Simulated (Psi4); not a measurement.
# HF/3-21G run of B2H4F2 (SMILES [BH2-]1[F+][BH2-][F+]1)

Aim: the vertical singlet–triplet gap of B2H4F2 at HF/3-21G, from 2 runs. 

Program for the calculation: Psi4 1.11.

### Step 1. The system as given

B2H4F2: 8 atoms, total charge 0, spin state singlet. As SMILES, `[BH2-]1[F+][BH2-][F+]1`. The coordinates come from a PBE0-D4/def2-TZVP relaxation.

Bond lengths: B1–F2 1.538 Å, F2–B3 1.538 Å, B1–F4 1.538 Å, B3–F4 1.538 Å, B1–H5 1.190 Å, B1–H6 1.190 Å, B3–H7 1.190 Å, B3–H8 1.190 Å. Some angles: B1–F2–B3 91.9°, F2–B1–F4 88.1°, F2–B3–F4 88.1°, B1–F4–B3 91.9°, F2–B1–H5 110.0°, F2–B1–H6 110.0°, F4–B1–H5 110.0°, F4–B1–H6 110.0°, F2–B3–H7 110.0°, F2–B3–H8 110.0°.

### Step 2. The energy at HF/3-21G

job.in reads:

```
memory 2.2 GB

molecule {
  0 1
  B     -0.488000     0.947300    -0.293800
  F      0.637300     0.536000     0.670600
  B      0.488000    -0.947200     0.293900
  F     -0.636800    -0.535900    -0.671100
  H     -0.036000     1.557300    -1.210300
  H     -1.440200     1.308400     0.322000
  H      1.440200    -1.309100    -0.321600
  H      0.035400    -1.556800     1.210300
  symmetry c1
}

set {
  puream        true
  e_convergence 1e-09
  d_convergence 1e-08
  scf_type      pk
}

E, wfn = energy("hf/3-21G", return_wfn=True)
oeprop(wfn, "MULLIKEN_CHARGES", "QUADRUPOLE", "LOWDIN_CHARGES", title="HF")
```

Launch:

```console
$ psi4 job.in job.out -n 1
```

job.out, cut to the lines that bear on the results:

```text
[...]
  Running in c1 symmetry.
[...]
  Nuclear repulsion =  118.500675990828697
[...]
  Multiplicity = 1
[...]
  Nalpha       = 16
  Nbeta        = 16
[...]
    Number of basis functions: 44
[...]
   @RHF iter   1:  -249.28581210391314   -1.06098e+00   4.79083e-03 DIIS/ADIIS
[...]
   @RHF iter  10:  -249.31112602933311    1.70530e-13   1.48332e-09 DIIS
[...]
    Orbital Energies [Eh]
    ---------------------
    Doubly Occupied:
       1A    -26.249875     2A    -26.249023     3A     -7.657982
       4A     -7.657535     5A     -1.700816     6A     -1.636183
       7A     -0.863391     8A     -0.849735     9A     -0.779808
      10A     -0.768839    11A     -0.707664    12A     -0.682810
      13A     -0.640019    14A     -0.571517    15A     -0.523351
      16A     -0.485079
[...]
  @RHF Final Energy:  -249.31112602933311
   => Energetics <=
    Nuclear Repulsion Energy =            118.5006759908286966
    One-Electron Energy =                -579.5763513490301193
    Two-Electron Energy =                 211.7645493288682985
    Total Energy =                       -249.3111260293331100
[...]
 Multipole Moments:
 ------------------------------------------------------------------------------------
     Multipole            Electronic (a.u.)      Nuclear  (a.u.)        Total (a.u.)
 ------------------------------------------------------------------------------------
 L = 1.  Multiply by 2.5417464519 to convert [e a0] to [Debye]
 Dipole X            :          0.0009582           -0.0010280           -0.0000698
 Dipole Y            :          0.0006379           -0.0003753            0.0002627
 Dipole Z            :         -0.0004758            0.0007458            0.0002700
 Magnitude           :                                                    0.0003831
 L = 2.  Multiply by 1.3450342976 to convert [e a0^2] to [Debye ang]
 Quadrupole XX       :        -68.5260409           49.4140044          -19.1120365
 Quadrupole XY       :          8.2424806           -8.4198277           -0.1773471
[...]
  Mulliken Charges: (a.u.)
   Center  Symbol    Alpha    Beta     Spin     Total
       1     B     2.21827  2.21827  0.00000  0.56347
       2     F     4.70643  4.70643  0.00000 -0.41286
       3     B     2.21826  2.21826  0.00000  0.56348
       4     F     4.70644  4.70644  0.00000 -0.41287
       5     H     0.53766  0.53766  0.00000 -0.07531
       6     H     0.53764  0.53764  0.00000 -0.07528
       7     H     0.53766  0.53766  0.00000 -0.07533
       8     H     0.53765  0.53765  0.00000 -0.07529
   Total alpha = 16.00000, Total beta = 16.00000, Total charge =  0.00000
[...]
```

Run time: 1.6 s. Hardware: 1 thread of Intel Xeon 6975P-C (Granite Rapids), shared host; peak memory 0.18 GiB.

### Step 3. The triplet, same level

b2f2h4.xyz reads:

```xyz
8
B2F2H4
B     -0.488000     0.947300    -0.293800
F      0.637300     0.536000     0.670600
B      0.488000    -0.947200     0.293900
F     -0.636800    -0.535900    -0.671100
H     -0.036000     1.557300    -1.210300
H     -1.440200     1.308400     0.322000
H      1.440200    -1.309100    -0.321600
H      0.035400    -1.556800     1.210300
```

calc.py reads:

```python
import psi4

psi4.set_memory(2200000000)
psi4.set_num_threads(1)
psi4.set_output_file('output.dat', False)

with open('b2f2h4.xyz') as f:
    atoms = ''.join(f.readlines()[2:])
m = psi4.geometry('0 3\n' + atoms + 'symmetry c1\nno_reorient\nno_com')

options = {'basis': '3-21G', 'reference': 'uhf', 'puream': True, 'e_convergence': 1e-09, 'd_convergence': 1e-08, 'scf_type': 'pk', 'maxiter': 100}
psi4.set_options(options)

e = psi4.energy("scf", molecule=m)
print(f'total energy {e:.8f} hartree = {e * 27.211386:.5f} eV')
```

Launch:

```console
$ python calc.py
```

output.dat, cut to the lines that bear on the results:

```text
[...]
  Running in c1 symmetry.
[...]
  Nuclear repulsion =  118.500675990828697
[...]
  Multiplicity = 3
[...]
  Nalpha       = 17
  Nbeta        = 15
[...]
    Number of basis functions: 44
[...]
   @UHF iter   1:  -248.90332599191260   -6.78493e-01   4.31510e-03 DIIS/ADIIS
[...]
   @UHF iter  16:  -248.92796543944959   -6.82121e-13   6.22903e-09 DIIS
[...]
   @S^2 Observed:                2.014016510E+00
[...]
    Orbital Energies [Eh]
    ---------------------
    Alpha Occupied:
       1A    -26.278103     2A    -26.277254     3A     -7.652853
       4A     -7.652288     5A     -1.724250     6A     -1.661898
       7A     -0.881861     8A     -0.866330     9A     -0.808201
      10A     -0.783243    11A     -0.736428    12A     -0.700747
      13A     -0.692598    14A     -0.602547    15A     -0.575544
      16A     -0.536909    17A     -0.103036
    Alpha Virtual:
      18A      0.194595    19A      0.239423    20A      0.277701
      21A      0.339213    22A      0.369250    23A      0.399386
      24A      0.432832    25A      0.529713    26A      0.603805
[...]
  @UHF Final Energy:  -248.92796543944959
   => Energetics <=
    Nuclear Repulsion Energy =            118.5006759908286966
    One-Electron Energy =                -579.0511939780174089
    Two-Electron Energy =                 211.6225525477391045
    Total Energy =                       -248.9279654394495935
  UHF NO Occupations:
  HONO-2 :   15  A 1.9971452
  HONO-1 :   16  A 1.0000000
  HONO-0 :   17  A 1.0000000
  LUNO+0 :   18  A 0.0028548
  LUNO+1 :   19  A 0.0009668
[...]
 Multipole Moments:
 ------------------------------------------------------------------------------------
     Multipole            Electronic (a.u.)      Nuclear  (a.u.)        Total (a.u.)
 ------------------------------------------------------------------------------------
 L = 1.  Multiply by 2.5417464519 to convert [e a0] to [Debye]
 Dipole X            :         -0.0072897            0.0073699            0.0000802
 Dipole Y            :         -0.0029061            0.0022677           -0.0006385
 Dipole Z            :          0.0070712           -0.0068030            0.0002682
 Magnitude           :                                                    0.0006971
[...]
```

On the terminal:

```text
total energy -248.92796544 hartree = -6773.67495 eV
```

It took 1.4 s on 1 thread of Intel Xeon 6975P-C (Granite Rapids), shared host; peak memory 0.18 GiB.

### Step 4. What came out

Level: HF/3-21G.

| quantity | value |
| --- | --- |
| singlet: total energy | -249.31113 Eh |
| singlet: dipole moment | 0.00 D |
| singlet: HOMO energy | -13.20 eV |
| singlet: LUMO energy | 4.82 eV |
| singlet: HOMO–LUMO gap | 18.02 eV |
| triplet: total energy | -248.92797 Eh |
| triplet: dipole moment | 0.00 D |
| triplet: HOMO energy (highest over α and β) | -2.80 eV |
| triplet: ⟨S²⟩ | 2.014 |
| vertical energy of the triplet above the singlet | 10.426 eV |

**Reading.** At this shape the triplet lies 10.43 eV (240 kcal/mol) above the singlet.
